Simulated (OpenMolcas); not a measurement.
# A workflow on Si

Wanted: a series of 9 runs (UHF/cc-pVDZ, CASSCF(4,4)/cc-pVDZ, CASPT2(4,4)/cc-pVDZ, CASPT2[IPEA 0](4,4)/cc-pVDZ, SC-NEVPT2(4,4)/cc-pVDZ, PC-NEVPT2(4,4)/cc-pVDZ, MC-PDFT[tPBE](4,4)/cc-pVDZ, MC-PDFT[ftPBE](4,4)/cc-pVDZ, and more) of Si. 

Program for the calculation: OpenMolcas 26.06.

70 further runs of the same task are left out: 70 set aside as unsound or not needed.

## Step 1: The energy at UHF/cc-pVDZ (run 1)

The input, step1.input:

```
* Si Hartree-Fock

&GATEWAY
 BasLib
 $CurrDir
 Coord
 1
 angstrom
 Si       0.000000       0.000000       0.000000
 Basis
 cc-pVDZ
 Group
 NoSym

&SEWARD

&SCF
 UHF
 Spin
 3
 PrOrbitals
 1 2
```

The basis set cc-pVDZ is read from a file made from the Basis Set Exchange's data (not shown).

The run is started by

```
export MOLCAS_MEM=1860
pymolcas step1.input > step1.log
```

Standard output:

```text
--- Start Module: gateway ---

                                              &GATEWAY

                       available to each process: 1.9 GB of memory, 1 thread

 Basis Set     1 Label: SI.CC-PVDZ
 Basis set is read from library:.
 basistype.tbl is not found

++    Symmetry information:
      ---------------------

                    Character Table for C1

                             E
                    a        1  x, y, xy, Rz, z, xz, Ry, yz, Rx, I
--

++    Basis set information:
      ----------------------

      Basis set label: SI.CC-PVDZ.........

      Electronic valence basis set:
      ------------------
      Associated Effective Charge  14.000000 au
      Associated Actual Charge     14.000000 au
      Nuclear Model: Point charge

      Shell  nPrim  nBasis  Cartesian Spherical Contaminant
         s      12       4        X
         p       8       3        X
         d       1       1                 X
--

++    Molecular structure info:
      -------------------------

                    ************************************************
                    **** Cartesian Coordinates / bohr, angstrom ****
                    ************************************************

     Center  Label                x              y              z                     x              y              z
        1      SI1              0.000000       0.000000       0.000000              0.000000       0.000000       0.000000
--

            Nuclear Potential Energy              0.00000000 au

--- Stop Module: gateway /rc=_RC_ALL_IS_WELL_ ---

--- Start Module: seward ---

                                              &SEWARD

                       available to each process: 1.9 GB of memory, 1 thread

               SEWARD will generate:
                  Multipole Moment integrals up to order  2
                  Kinetic Energy integrals
                  Nuclear Attraction integrals (point charge)
                  One-Electron Hamiltonian integrals
                  Velocity integrals
                  Orbital angular momentum around (  0.0000   0.0000   0.0000 )
                  Velocity quadrupole around (  0.0000   0.0000   0.0000 )
                  Two-Electron Repulsion integrals

                   Integrals are discarded if absolute value <: 1.00E-14
                   Integral cutoff threshold is set to       <: 1.00E-16

            Nuclear Potential Energy              0.00000000 au

      Basis set specifications :
      Symmetry species         a
      Basis functions           18

--- Stop Module: seward /rc=_RC_ALL_IS_WELL_ ---

--- Start Module: scf ---

                                                &SCF

                       available to each process: 1.9 GB of memory, 1 thread

++    Input section:
      --------------

      Header of the integral files:

      Cartesian coordinates in angstrom:
      -----------------------------------------------------
      No.  Label        X            Y            Z
      -----------------------------------------------------
       1   SI1        0.00000000   0.00000000   0.00000000
      -----------------------------------------------------
      Nuclear repulsion energy =    0.00000000
--

++    Orbital specifications:
      -----------------------

      Symmetry species               1
                                     a
      Frozen orbitals                0
      Start temperature = 0.500
      End temperature   = 0.010
      Temperature Factor= 0.460
      Deleted orbitals               0
      Total number of orbitals      18
      Number of basis functions     18
--

      Molecular charge                           0.000

++    Optimization specifications:
      ----------------------------

      SCF Algorithm: Conventional USCF
      D(i)-D(i-1) density differences are used
      Number of density matrices in core                 5
      Maximum number of NDDO SCF iterations            400
      Maximum number of HF SCF iterations              400
      Threshold for SCF energy change             1.00E-09
      Threshold for density matrix                1.00E-04
      Threshold for Fock matrix                   1.50E-04
      Threshold for linear dependence             1.00E-09
      Threshold at which DIIS is turned on        1.50E-01
      Maximum depth in the DIIS procedure                5
      Maximum depth in the BFGS Hessian update          30
      Threshold at which QNR/C2DIIS is turned on  7.50E-02
      Threshold for Norm(delta) (QNR/C2DIIS)      1.00E-03
      All orbitals punched on: UHFORB
--

      Input vectors read from INPORB
      Orbital file label: *Guess orbitals

++ Convergence information
                               UHF SCF        iterations: Energy and convergence statistics

Iter     Tot. SCF        One-elec.       Two-elec.     Energy      Max Dij or  Max Fij      DNorm      TNorm      AccCon     Time
         Energy          Energy          Energy        Change      Delta Norm                                                in Sec.
   1  -288.368444747  -400.128071346   111.759626599   0.00E+00    7.26E-02*   9.29E-02*    5.29E+00   5.09E+01   None         0.
   2  -288.013159257  -398.875820881   110.862661624   3.55E-01*   5.53E-02*   6.78E-15     4.35E+00   5.07E+01   EDIIS        0.
   3  -288.548282764  -399.706744766   111.158462003  -5.35E-01*   3.04E-02*   1.86E-02*    1.07E+00   5.08E+01   EDIIS        0.
   4  -288.728528205  -400.415025279   111.686497074  -1.80E-01*   4.83E-02*   2.15E-02*    5.68E-01   5.09E+01   EDIIS        0.
   5  -288.748179901  -400.346486524   111.598306623  -1.97E-02*   3.03E-02*   1.33E-02*    4.27E-01   5.09E+01   EDIIS        0.
   6  -288.748637025  -400.319876243   111.571239218  -4.57E-04*   1.38E-02*   6.07E-03*    2.41E-01   5.09E+01   EDIIS        0.
   7  -288.748723598  -400.311948563   111.563224965  -8.66E-05*   6.10E-03*   2.67E-03*    1.14E-01   5.09E+01   EDIIS        0.
   8  -288.748740551  -400.308247574   111.559507023  -1.70E-05*   2.69E-03*   1.18E-03*    5.16E-02   5.09E+01   EDIIS        0.
   9  -288.748743855  -400.306586748   111.557842893  -3.30E-06*   1.18E-03*   5.20E-04*    2.31E-02   5.09E+01   EDIIS        0.
  10  -288.748744504  -400.305843601   111.557099097  -6.49E-07*   5.23E-04*   2.29E-04*    1.02E-02   5.09E+01   EDIIS        0.
  11  -288.748744711  -400.305512603   111.556767892  -2.07E-07*   2.31E-04*   1.01E-04     4.64E-03   5.09E+01   EDIIS        0.
  12  -288.783436853  -400.305518441   111.522081588  -3.47E-02*   3.78E-02*   2.39E-02*    5.99E-01   5.09E+01   EDIIS        0.
  13  -288.847990555  -400.445657553   111.597666998  -6.46E-02*   4.00E-02*   2.29E-02*    5.18E-01   5.09E+01   EDIIS        0.
  14  -288.849722473  -400.549398684   111.699676210  -1.73E-03*   1.72E-02*   9.01E-03*    2.26E-01   5.10E+01   EDIIS        0.

       Fermi aufbau procedure completed!
      nOcc(alpha)=    8
      nOcc(beta) =    6

  15  -288.850012200  -400.571364004   111.721351804  -2.90E-04*   2.07E-03*   6.47E-03*    1.01E-01   5.10E+01   c2DIIS       0.
  16  -288.850076197  -400.585732119   111.735655921  -6.40E-05*   9.56E-04    3.41E-04*    1.61E-02   5.10E+01   QNRc2DIIS    0.
  17  -288.850076492  -400.586065225   111.735988733  -2.95E-07*   7.83E-04    1.47E-04     6.69E-03   5.10E+01   QNRc2DIIS    0.
  18  -288.850076566  -400.586554422   111.736477856  -7.44E-08*   4.75E-05    1.02E-05     5.38E-03   5.10E+01   QNRc2DIIS    0.
  19  -288.850076567  -400.586618350   111.736541784  -3.87E-10    6.60E-06    1.43E-06     2.17E-04   5.10E+01   QNRc2DIIS    0.

       Convergence after  19 Iterations
--

 *****************************************************************************************************************************
 *                                             SCF/KS-DFT Program, Final results                                             *
 *                                                       Final Results                                                       *
 *****************************************************************************************************************************

::    Total SCF energy                               -288.8500765667
      One-electron energy                            -400.5866183502
      Two-electron energy                             111.7365417835
      Nuclear repulsion energy                          0.0000000000
      Kinetic energy (interpolated)                   288.8537476807
      Virial theorem                                    0.9999872908
      Total spin, S(S+1)                                2.0109499419
      Total spin, S                                     1.0036455506
      Max non-diagonal density matrix element           0.0000039236
      Max non-diagonal Fock matrix element              0.0000007655

      All orbitals with orbital energies smaller than  E(LUMO)+0.5 are printed

++    Molecular orbitals:
      -------------------

      Title: UHF orbitals (alpha)

      Molecular orbitals for symmetry species 1: a

      Basis set list:
        1 SI1    1s                 10 SI1    2py
        2 SI1    1s                 11 SI1    2pz
        3 SI1    1s                 12 SI1    2pz
        4 SI1    1s                 13 SI1    2pz
        5 SI1    2px                14 SI1    3d2-
        6 SI1    2px                15 SI1    3d1-
        7 SI1    2px                16 SI1    3d0
        8 SI1    2py                17 SI1    3d1+
        9 SI1    2py                18 SI1    3d2+

  Index Energy  Occupation Coefficients ...

    1  -68.8131    1.0000          1 SI1    1s     ( 1.000),

    2   -6.1581    1.0000          2 SI1    1s     ( 1.000),

    3   -4.2650    1.0000         11 SI1    2pz    ( 0.997),

    4   -4.2650    1.0000          5 SI1    2px    ( 0.993),

    5   -4.2561    1.0000          8 SI1    2py    ( 0.991),

    6   -0.6181    1.0000          3 SI1    1s     (-0.993),

    7   -0.2990    1.0000          6 SI1    2px    (-0.999),

    8   -0.2990    1.0000         12 SI1    2pz    (-1.004),

    9    0.0012    0.0000          9 SI1    2py    ( 0.658),    10 SI1    2py    ( 0.352),

   10    0.3717    0.0000          3 SI1    1s     (-3.436),     4 SI1    1s     ( 3.727),

   11    0.4467    0.0000          6 SI1    2px    (-2.356),     7 SI1    2px    ( 2.570),

   12    0.4467    0.0000         12 SI1    2pz    ( 2.366),    13 SI1    2pz    (-2.581),

   13    0.4798    0.0000          9 SI1    2py    ( 2.467),    10 SI1    2py    (-2.540),

   14    0.4940    0.0000         16 SI1    3d0    ( 0.862),    18 SI1    3d2+   (-0.489),

   15    0.4940    0.0000         17 SI1    3d1+   ( 0.991),

--

      All orbitals with orbital energies smaller than  E(LUMO)+0.5 are printed

++    Molecular orbitals:
      -------------------

      Title: UHF orbitals (beta)

      Molecular orbitals for symmetry species 1: a

      Basis set list:
        1 SI1    1s                 10 SI1    2py
        2 SI1    1s                 11 SI1    2pz
        3 SI1    1s                 12 SI1    2pz
        4 SI1    1s                 13 SI1    2pz
        5 SI1    2px                14 SI1    3d2-
        6 SI1    2px                15 SI1    3d1-
        7 SI1    2px                16 SI1    3d0
        8 SI1    2py                17 SI1    3d1+
        9 SI1    2py                18 SI1    3d2+

  Index Energy  Occupation Coefficients ...

    1  -68.8041    1.0000          1 SI1    1s     ( 1.000),

    2   -6.1472    1.0000          2 SI1    1s     ( 1.000),

    3   -4.2516    1.0000          8 SI1    2py    ( 0.991),

    4   -4.2381    1.0000         11 SI1    2pz    ( 0.997),

    5   -4.2381    1.0000          5 SI1    2px    (-0.993),

    6   -0.4611    1.0000          3 SI1    1s     (-1.002),

    7    0.0257    0.0000          9 SI1    2py    ( 0.633),    10 SI1    2py    ( 0.378),

    8    0.0720    0.0000         12 SI1    2pz    ( 0.555),    13 SI1    2pz    ( 0.465),

    9    0.0720    0.0000          6 SI1    2px    ( 0.552),     7 SI1    2px    ( 0.463),

   10    0.4115    0.0000          3 SI1    1s     (-3.431),     4 SI1    1s     ( 3.726),

   11    0.4917    0.0000          9 SI1    2py    ( 2.474),    10 SI1    2py    (-2.536),

--

++    Molecular charges:
      ------------------

      Mulliken charges per centre and basis function type
      ---------------------------------------------------

                            SI1
                     alpha        beta
      1s           2.9973      2.9972
      2px          1.9865      1.0000
      2pz          1.9953      1.0000
      2py          1.0183      1.0000
      3d2+         0.0019      0.0019
      3d1+         0.0000      0.0000
      3d0          0.0007      0.0007
      3d1-         0.0000      0.0000
      3d2-         0.0001      0.0001
      Total        8.0000      6.0000
      Total             14.0000

      Charge           -0.0000

      Total electronic charge=   14.000000

      Total            charge=   -0.000000
--

++    Molecular orbitals:
      -------------------

      Title: Natural orbitals

      Molecular orbitals for symmetry species 1: a

      Basis set list:
        1 SI1    1s                 10 SI1    2py
        2 SI1    1s                 11 SI1    2pz
        3 SI1    1s                 12 SI1    2pz
        4 SI1    1s                 13 SI1    2pz
        5 SI1    2px                14 SI1    3d2-
        6 SI1    2px                15 SI1    3d1-
        7 SI1    2px                16 SI1    3d0
        8 SI1    2py                17 SI1    3d1+
        9 SI1    2py                18 SI1    3d2+

  Index Energy  Occupation Coefficients ...

    1  -68.8071    2.0000          1 SI1    1s     ( 1.000),

    2   -6.1539    2.0000          2 SI1    1s     ( 1.000),

    3   -4.2538    2.0000          8 SI1    2py    ( 0.991),

    4   -4.2515    2.0000         11 SI1    2pz    ( 0.997),

    5   -4.2515    2.0000          5 SI1    2px    ( 0.993),

    6   -0.5369    1.9945          3 SI1    1s     (-1.000),

    7   -0.1059    1.0000          6 SI1    2px    ( 0.999),

    8   -0.1059    1.0000         12 SI1    2pz    ( 1.003),

    9    0.5489    0.0055         16 SI1    3d0    ( 0.492),    18 SI1    3d2+   ( 0.838),

   10    0.4806    0.0000          6 SI1    2px    (-2.357),     7 SI1    2px    ( 2.570),

   11    0.4806    0.0000         12 SI1    2pz    ( 2.367),    13 SI1    2pz    (-2.581),

   12    0.1081    0.0000          9 SI1    2py    ( 1.684),

   13    0.3920    0.0000          3 SI1    1s     ( 3.432),     4 SI1    1s     (-3.724),

   14    0.3910    0.0000          9 SI1    2py    (-1.920),    10 SI1    2py    ( 2.432),

   15    0.5585    0.0000         16 SI1    3d0    (-0.862),    18 SI1    3d2+   ( 0.488),

   16    0.5585    0.0000         17 SI1    3d1+   (-0.991),

   17    0.5522    0.0000         14 SI1    3d2-   (-0.971),

   18    0.5522    0.0000         15 SI1    3d1-   (-0.983),

--

++    Molecular properties:
      ---------------------

      Charge (e):
                      =   -0.0000
      Dipole Moment (debye):
      Origin of the operator (angstrom)=    0.0000    0.0000    0.0000
                   X= -4.4517E-16               Y=  7.7839E-16               Z= -5.6123E-16           Total=  1.0578E-15
      Quadrupole Moment (debye*angstrom):
      Origin of the operator (angstrom)=    0.0000    0.0000    0.0000
                  XX= -1.5731E+01              XY= -5.3916E-01              XZ=  3.7486E-02              YY= -1.1198E+01
                  YZ= -3.1953E-01              ZZ= -1.5772E+01
      In traceless form (debye*angstrom)
                  XX= -2.2458E+00              XY= -8.0875E-01              XZ=  5.6229E-02              YY=  4.5531E+00
                  YZ= -4.7929E-01              ZZ= -2.3073E+00
--

--- Stop Module: scf /rc=_RC_ALL_IS_WELL_ ---

.##################.
.# Happy landing! #.
.##################.

    Timing: Wall=2.22 User=1.73 System=0.45
```

It took 2.5 s on 1 thread of Intel Xeon Platinum 8259CL at 2.50GHz (Skylake/Cascade Lake), shared host; peak memory 0.37 GiB.

## Step 2: The Si atom: the energy at CASSCF(4,4)/cc-pVDZ (run 2)

The input, step2.input:

```
&GATEWAY
 BasLib=$CurrDir
 Coord
 1
 angstrom
 Si       0.000000       0.000000       0.000000
 Basis=cc-pVDZ
 Group=NoSym

&SEWARD

&RASSCF
 FileOrb=$CurrDir/step1.UnaOrb
 Spin=3
 Nactel=4 0 0
 Inactive=5
 Ras2=4
 OrbListing=Nothing
 OrbAppear=Compact
```

The basis set cc-pVDZ is read from a file made from the Basis Set Exchange's data (not shown).

Run the same way, it converges to -288.85380 Eh (log not shown).

Runs 3 to 8 aren't shown in full; the table further down has their settings and results.

## Step 3: The Si atom: a single-point energy at MRCI(4,4)/cc-pVDZ (run 9)

The input, step9.inp:

```
* Si MRCI
&GATEWAY
BasLib=$CurrDir
Coord
1
angstrom
Si       0.000000       0.000000       0.000000
Basis=cc-pVDZ
Group=NoSym
&SEWARD
&RASSCF
FileOrb=$CurrDir/step2.RasOrb
Spin=3
Nactel=4 0 0
Inactive=5
Ras2=4
OrbListing=Nothing
OrbAppear=Compact
&MOTRA
LumOrb
Frozen=5
&GUGA
Electrons=4
Spin=3
Inactive=0
Active=4
CIAll=1
&MRCI
SDCI
```

The basis set cc-pVDZ is read from a file made from the Basis Set Exchange's data (not shown).

Run the same way, it converges to -288.91435 Eh (log not shown).

## Step 4: The series

```csv
run,level,active rule,inactive,energy (Eh),dipole moment (D) of the reference,wall time
1,UHF/cc-pVDZ,–,–,-288.850077,0.00,2.5 s
2,"CASSCF(4,4)/cc-pVDZ",full valence,5,-288.853796,0.00,2.6 s
3,"CASPT2(4,4)/cc-pVDZ",full valence,5,-288.896296,0.00,2.5 s
4,"CASPT2[IPEA 0](4,4)/cc-pVDZ",full valence,5,-288.901430,0.00,2.5 s
5,"SC-NEVPT2(4,4)/cc-pVDZ",full valence,5,-288.892206,0.00,3.6 s
6,"PC-NEVPT2(4,4)/cc-pVDZ",full valence,5,-288.892249,0.00,2.4 s
7,"MC-PDFT[tPBE](4,4)/cc-pVDZ",full valence,5,-289.212096,0.00,2.6 s
8,"MC-PDFT[ftPBE](4,4)/cc-pVDZ",full valence,5,-289.279370,0.00,2.6 s
9,"MRCI(4,4)/cc-pVDZ",full valence,5,-288.914353,0.00,3.3 s
```

## Step 5: Outcome

| quantity | value |
| --- | --- |
| Si atom, run 9: total energy | -288.91435 Eh |
| Si atom, run 9: dipole moment (CASSCF density) | 0.00 D |

What this shows: Below the UHF energy at the same shape and in the same basis (cc-pVDZ): CASSCF(4,4) -3.7 mEh; CASPT2(4,4) -46.2 mEh; CASPT2[IPEA 0](4,4) -51.4 mEh; SC-NEVPT2(4,4) -42.1 mEh; PC-NEVPT2(4,4) -42.2 mEh; MRCI(4,4) -64.3 mEh. Active-space methods hold only the correlation inside their space unless a perturbation or CI step follows. All runs together took 25 s, the longest 3.6 s.
